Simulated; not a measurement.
# SbMo2: the cost of one run

Method: DFT PBEsol, scalar-relativistic, plane waves, PAW.

1 further run of the same task is left out (set aside as unsound or not needed). Runs told in other sessions of the task aren't counted.

## Step 1: Starting point

Symmetry: I4_1/amd, No. 141, tetragonal system. Conventional cell: a = 4.213 Å, b = 4.213 Å, c = 7.955 Å, α = 90.00°, β = 90.00°, γ = 90.00°. Mo (site symmetry 2mm) has 3 N at 2.07 to 2.11 Å in its first shell of neighbours. Around N (site symmetry -4m2) lie 6 Mo at 2.07 to 2.11 Å.

As a file:

```cif
data_structure
_symmetry_space_group_name_H-M 'I4_1/amd:1'
_symmetry_Int_Tables_number 141
_cell_length_a 4.2135
_cell_length_b 4.2135
_cell_length_c 7.9548
_cell_angle_alpha 90.000
_cell_angle_beta 90.000
_cell_angle_gamma 90.000
_cell_volume 141.22
loop_
_atom_site_label
_atom_site_type_symbol
_atom_site_symmetry_multiplicity
_atom_site_Wyckoff_symbol
_atom_site_fract_x
_atom_site_fract_y
_atom_site_fract_z
_atom_site_occupancy
Mo1 Mo 8 e 0.00000 0.00000 0.26055 1
N1 N 4 a 0.00000 0.00000 0.00000 1
```

It is the result of an earlier relaxation at this level (volume 11.77 Å³/atom; gap on the mesh: none (metal)).

## Step 2: The substitution N → Sb

The start of SbMo2: fractional positions of relaxed Mo2N, cell scaled by 1.118, a guess from tabulated radii.

## Step 3: Quick check of gap, pressure and forces (SbMo2)

input.yaml

```yaml
crystal:
  lattice:
    - [-2.3555929427, 2.3555929427, 4.4472632289]
    - [2.3555929427, -2.3555929427, 4.4472632289]
    - [2.3555929427, 2.3555929427, -4.4472632289]
  atoms:
    - { symbol: Mo, position: [0.2605525068, 0.2605525068, 0.0] }
    - { symbol: Mo, position: [0.0105525068, 0.5105525068, 0.5] }
    - { symbol: Mo, position: [0.4894474932, 0.9894474932, 0.5] }
    - { symbol: Mo, position: [0.7394474932, 0.7394474932, 0.0] }
    - { symbol: Sb, position: [0.0, 0.0, 0.0] }
    - { symbol: Sb, position: [0.75, 0.25, 0.5] }
basis:
  ecutwfc: 420
kpoints:
  mp_grid: { grid: [6, 6, 6] }
hamiltonian:
  xc: pbesol
scf:
  occupations: { method: gaussian, width: 0.1 }
output:
  forces: true
  stress: true
  eigenvalues: true
```

Launch:

```console
$ dft run input.yaml --threads 1 --pin off --max-ram 2560MiB --backend cpu --events-out ev --progress --plain --runs-dir out
```

Q: Estimate wall time and peak memory on 1 thread of Intel Xeon at 2.60GHz (Ice Lake), shared host.

About 5.8 s, with a peak of 0.47 GiB.
